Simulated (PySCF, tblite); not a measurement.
**C4H9Br2FSi: geometry, infrared bands and NMR shifts**

Wanted: the infrared bands and NMR shifts of C4H9Br2FSi (`CC(C)(C)[Si](F)(Br)Br`), by calculation.

The runs use tblite 0.8.0 and PySCF 2.14.0, with density-fitted response routines of our own; the level of theory stands in each step. All values are computed, except where a source is named. Atoms are numbered from 0 throughout.

## (1) The starting structure

17 atoms, charge 0, multiplicity 1; geometry from: force field or distance geometry start.

Bonds of the start (Å): C0–C1 1.54, C1–C2 1.54, C1–C3 1.54, C1–Si4 1.98, Si4–F5 1.60, Si4–Br6 2.22, Si4–Br7 2.21, C0–H8 1.10, C0–H9 1.09, C0–H10 1.11, C2–H11 1.09, C2–H12 1.11, C2–H13 1.09, C3–H14 1.09, C3–H15 1.10, C3–H16 1.09.

## (2) Geometry optimisation with GFN2-xTB

The job: settings as JSON, then the geometry in Å.

```
{"job": {"kind": "relax", "xc": "GFN2-xTB", "basis": "xTB"}, "charge": 0, "multiplicity": 1}
C     -1.327800    -0.656500     0.592400
C     -0.110800     0.039400    -0.055100
C     -0.337900     1.560000    -0.012400
C     -0.004100    -0.408500    -1.528600
Si     1.519900    -0.417800     0.963200
F      1.299700     0.093200     2.458400
Br     3.275400     0.603200     0.065100
Br     1.850900    -2.599900     0.953400
H     -1.457600    -0.363800     1.643400
H     -1.257900    -1.747100     0.565300
H     -2.259800    -0.383700     0.061300
H      0.464600     2.110300    -0.497500
H     -1.277300     1.826100    -0.533100
H     -0.433100     1.936500     1.008500
H      0.831200     0.075900    -2.033400
H      0.132500    -1.498600    -1.592800
H     -0.914900    -0.156800    -2.068000
```

Command:

```
$ OMP_NUM_THREADS=1 python probes_run.py task.json out
```

The driver reads the jobs from task.json and runs them one after another.

The program printed:

```text
step      E/eV     max force
  0    -760.02884    1.588
  1    -760.07492    1.002
  2    -760.11272    0.534
  3    -760.12689    0.430
  4    -760.13781    0.201
  5    -760.14080    0.139
  6    -760.14254    0.077
  7    -760.14319    0.083
  8    -760.14379    0.077
  9    -760.14436    0.064
 10    -760.14479    0.050
 11    -760.14501    0.029
 12    -760.14515    0.030
 13    -760.14530    0.033
 14    -760.14544    0.033
 15    -760.14555    0.030
 16    -760.14563    0.020
 17    -760.14569    0.024
 18    -760.14574    0.019
 19    -760.14578    0.016
 20    -760.14581    0.010
```

Hardware: 1 thread of Arm Neoverse N1, shared host.

Relaxation path:

```
step  energy from step 0 (eV)  largest force (eV/Å)
   0                   0.0000                1.5883
   1                  -0.0461                1.0023
   2                  -0.0839                0.5340
   3                  -0.0981                0.4297
   4                  -0.1090                0.2006
   5                  -0.1120                0.1394
   6                  -0.1137                0.0773
   7                  -0.1144                0.0833
   8                  -0.1150                0.0769
   9                  -0.1155                0.0641
  10                  -0.1159                0.0498
  11                  -0.1162                0.0289
  12                  -0.1163                0.0297
  13                  -0.1165                0.0333
  14                  -0.1166                0.0335
  15                  -0.1167                0.0296
  16                  -0.1168                0.0203
  17                  -0.1168                0.0238
  18                  -0.1169                0.0188
  19                  -0.1169                0.0158
  20                  -0.1170                0.0095
```

Distances of close pairs at the start and the end, largest changes first:

| bond | before (Å) | after (Å) | change (Å) |
| --- | --- | --- | --- |
| C1–Si4 | 1.976 | 1.902 | -0.074 |
| Si4–Br6 | 2.221 | 2.202 | -0.018 |
| C0–H10 | 1.107 | 1.089 | -0.018 |
| C2–H12 | 1.107 | 1.089 | -0.018 |
| C0–C1 | 1.544 | 1.531 | -0.013 |
| C1–C3 | 1.544 | 1.531 | -0.012 |
| C3–H15 | 1.100 | 1.090 | -0.011 |
| C0–H8 | 1.099 | 1.089 | -0.009 |

The final coordinates are the input of the step that follows.

## (3) Vibrational analysis with GFN2-xTB

The job: settings as JSON, then the geometry in Å.

```
{"job": {"kind": "ir", "xc": "GFN2-xTB", "basis": "xTB"}, "charge": 0, "multiplicity": 1}
C     -1.327397    -0.655334     0.592862
C     -0.130930     0.041952    -0.060473
C     -0.341065     1.557964    -0.013201
C     -0.009892    -0.410950    -1.518259
Si     1.454710    -0.402665     0.891975
F      1.341059     0.068487     2.420909
Br     3.245240     0.614180     0.111048
Br     1.828616    -2.571052     0.987577
H     -1.437616    -0.354789     1.633953
H     -1.224537    -1.739120     0.556175
H     -2.242366    -0.388154     0.066441
H      0.479264     2.088082    -0.495480
H     -1.260577     1.819334    -0.534612
H     -0.423603     1.912159     1.013498
H      0.828505     0.077386    -2.014241
H      0.130943    -1.489398    -1.585091
H     -0.917351    -0.156052    -2.062990
```

The program printed:

```text
mode    cm-1     km/mol
  1      34.5      0.01
  2      77.1      1.54
  3      84.3      4.46
  4     106.5      9.43
  5     165.4     33.25
  6     173.0     31.11
  7     213.4      0.75
  8     238.0      2.89
  9     242.8      8.71
 10     267.9      1.67
 11     269.9      0.02
 12     307.4      4.66
 13     384.6      1.61
 14     390.7      2.88
 15     442.8     58.23
 16     511.2    108.38
 17     648.3     83.76
 18     830.6    190.03
 19     889.3     50.65
 20     974.1      0.56
 21     974.8      0.72
 22     975.8      0.05
 23    1038.6      8.72
 24    1040.4      4.50
 25    1219.4      0.26
 26    1220.9      0.28
 27    1236.2      9.86
 28    1421.4      5.77
 29    1423.0      9.79
 30    1443.2     13.03
 31    1493.5      2.67
 32    1493.7      0.09
 33    1499.4      0.51
 34    1511.6     10.08
 35    1515.1      7.79
 36    1515.2      7.69
 37    3009.9      2.56
 38    3012.3     12.62
 39    3012.6      5.44
 40    3016.0     75.88
 41    3016.1     45.85
 42    3017.2     26.23
 43    3026.8     34.66
 44    3027.3     19.94
 45    3029.2     27.17
```

Hardware: 1 thread of Arm Neoverse N1, shared host.

Which atoms move in the most intense modes:

| cm⁻¹ | km/mol | atoms |
| --- | --- | --- |
| 443 | 58.2 | Si4 43 %, C1 11 % |
| 511 | 108.4 | Si4 81 % |
| 648 | 83.8 | Si4 35 %, C1 14 %, C0 11 %, C2 11 % |
| 831 | 190.0 | F5 53 %, Si4 42 % |
| 889 | 50.6 | C1 19 %, C2 14 %, C0 13 %, C3 13 % |
| 3016 | 75.9 | H8 27 %, H14 22 %, H11 18 %, H10 12 % |
| 3016 | 45.9 | H13 38 %, H15 26 %, H9 11 % |
| 3027 | 34.7 | H12 22 %, H10 18 %, H11 18 %, H9 18 % |

## (4) NMR shieldings: PBE0/pcSseg-1

Same as in step 3 but for these lines:

```diff
@@ -1,2 +1,2 @@
-{"job": {"kind": "ir", "xc": "GFN2-xTB", "basis": "xTB"}, "charge": 0, "multiplicity": 1}
+{"job": {"kind": "nmr", "xc": "PBE0", "basis": "pcSseg-1"}, "charge": 0, "multiplicity": 1}
 C     -1.327397    -0.655334     0.592862
```

With the program's defaults for keys left out, this is: GIAO PBE0/pcSseg-1 NMR shielding, non-relativistic, gas phase.

The program printed:

```text
coarse grid: 69344 points
cycle   1  E = -5693.9758175301  dE = -1.637e+00  |g| = 1.153e+00  |ddm| = 3.879e+00
cycle   2  E = -5693.9086438680  dE =  6.717e-02  |g| = 1.057e+00  |ddm| = 1.302e+00
cycle   3  E = -5694.0637622335  dE = -1.551e-01  |g| = 3.262e-01  |ddm| = 9.783e-01
cycle   4  E = -5694.0792595786  dE = -1.550e-02  |g| = 5.967e-02  |ddm| = 2.324e-01
cycle   5  E = -5694.0797284315  dE = -4.689e-04  |g| = 1.670e-02  |ddm| = 5.570e-02
cycle   6  E = -5694.0797943833  dE = -6.595e-05  |g| = 3.222e-03  |ddm| = 1.842e-02
cycle   7  E = -5694.0797962180  dE = -1.835e-06  |g| = 1.102e-03  |ddm| = 3.616e-03
final grid: 142864 points
cycle   8  E = -5694.0797649585  dE =  9.156e-08  |g| = 1.368e-03  |ddm| = 2.632e-03
cycle   9  E = -5694.0797645933  dE =  3.652e-07  |g| = 1.822e-03  |ddm| = 2.837e-03
cycle  10  E = -5694.0797653942  dE = -8.009e-07  |g| = 1.538e-04  |ddm| = 1.742e-03
cycle  11  E = -5694.0797653991  dE = -4.906e-09  |g| = 1.199e-05  |ddm| = 1.599e-04
cycle  12  E = -5694.0797653991  dE = -3.456e-11  |g| = 6.076e-06  |ddm| = 1.702e-05
converged SCF energy = -5694.0797653991

GIAO shielding tensors (ppm)
atom      isotropic    diamagn.    paramagn.     s11        s22        s33       span
  0 C      160.913     248.305     -87.391    145.840    150.143    186.756     40.916
  1 C      153.578     250.398     -96.820    145.747    147.477    167.509     21.762
  2 C      160.896     248.318     -87.422    145.829    150.112    186.747     40.918
  3 C      160.645     248.633     -87.988    147.240    148.527    186.168     38.928
  4 Si     308.482     875.060    -566.578    280.895    300.435    344.115     63.219
  5 F      291.462     468.152    -176.690    240.701    301.681    332.003     91.302
  6 Br    2469.541    3125.656    -656.115   2178.022   2381.349   2849.251    671.229
  7 Br    2469.541    3125.655    -656.114   2177.749   2381.359   2849.515    671.766
  8 H       30.327      30.872      -0.546     25.870     28.242     36.869     10.999
  9 H       30.224      31.165      -0.940     24.505     30.675     35.493     10.988
 10 H       30.833      31.250      -0.417     26.617     28.105     37.777     11.161
 11 H       30.226      31.170      -0.944     24.514     30.672     35.491     10.977
 12 H       30.831      31.250      -0.419     26.614     28.104     37.776     11.162
 13 H       30.325      30.873      -0.548     25.858     28.255     36.862     11.003
 14 H       30.420      31.218      -0.798     25.283     30.381     35.596     10.313
 15 H       30.422      31.216      -0.794     25.293     30.366     35.607     10.314
 16 H       30.962      31.368      -0.406     27.001     28.056     37.827     10.826
```

Run time: 2 min. Hardware: 1 thread of Arm Neoverse N1, shared host; peak memory 1.1 GiB.

The references, computed at this level on geometries of the same kind, shield at (ppm): 1H TMS 31.72, 13C TMS 186.9, 29Si TMS 349.2, 19F CFCl3 170.9, 79Br HBr 2622. Their shielding less the atom's gives the shift. The references are single molecules in the gas phase, so shifts against H2O, NH3, PH3, H3PO4 or CFCl3 are not on the usual liquid scales and can be off by tens of ppm. Atoms listed in one row are averaged.

| atoms | environment | σ (ppm) | δ (ppm) | δ scaled to CDCl3 |
| --- | --- | --- | --- | --- |
| C1 | fully substituted sp3 carbon bonded to Si | 153.6 | 33.3 | 30.6 |
| C0, C2, C3 | methyl carbon | 160.8 | 26.1 | 23.6 |
| H8, H9, H10, H11, H12 and 4 more | hydrogen on a methyl carbon | 30.51 | 1.21 | 1.25 |
| Si4 | silicon bonded to C, 2 Br, F | 308.5 | 40.7 | – |
| F5 | fluorine bonded to Si | 291.5 | -120.5 | – |
| Br6, Br7 | bromine bonded to Si | 2470 | 153 | – |

The scaled column applies a straight-line fit of computed shieldings to shifts measured in CDCl3, with any fitted terms for Cl, Br or S neighbours, and one for carbons that bear F (root-mean-square error 0.16 ppm for H, 1.9 ppm for C).

Charges from the same density, by scheme (e):

```
     atoms  Mulliken    IAO  Hirshfeld  ESP fit
C0, C2, C3     -0.18  -0.42      -0.12    -0.47
        C1     -0.78  -0.22      -0.05     0.46
       Si4      1.30   1.15       0.40    -0.05
        F5     -0.39  -0.52      -0.19    -0.12
  Br6, Br7     -0.35  -0.23      -0.08    -0.02
```

Mayer bond orders: C0–C1 1.01, C1–C2 1.01, C1–C3 1.01, C1–Si4 0.84, Si4–F5 0.97, Si4–Br6 0.94, Si4–Br7 0.94.

## (5) Outcome

| quantity | value |
| --- | --- |
| strongest single infrared mode (GFN2-xTB) | 831 cm⁻¹, 190 km/mol |
| zero-point energy (GFN2-xTB) | 79.3 kcal/mol |
| 13C shifts against TMS (PBE0/pcSseg-1, means over atoms taken as alike) | 33.3, 26.1 ppm |
| 1H shifts against TMS (PBE0/pcSseg-1, means over atoms taken as alike) | 1.21 ppm |
| 29Si shifts against TMS (PBE0/pcSseg-1) | 40.7 ppm |
| 19F shifts against CFCl3 (PBE0/pcSseg-1) | -120.5 ppm |
| 79Br shifts against HBr (PBE0/pcSseg-1, means over atoms taken as alike) | 153 ppm |

**Reading.** Over 20 steps the energy fell by 0.117 eV; of the close pairs, C1–Si4 changed most, 1.976 to 1.902 Å. No mode is imaginary among the 45: a minimum at this level. The strongest single mode, at 831 cm⁻¹, moves mainly F5 and Si4. Unscaled tight-binding wavenumbers are off by several per cent, some by more. Its intensities can rank the bands wrongly. At PBE0/pcSseg-1: Shielding is most anisotropic at Br6, Br7 (span 671 ppm, paramagnetic term -656 ppm). Spin-orbit coupling is left out, which matters for shieldings and couplings at and beside the heavy atoms.
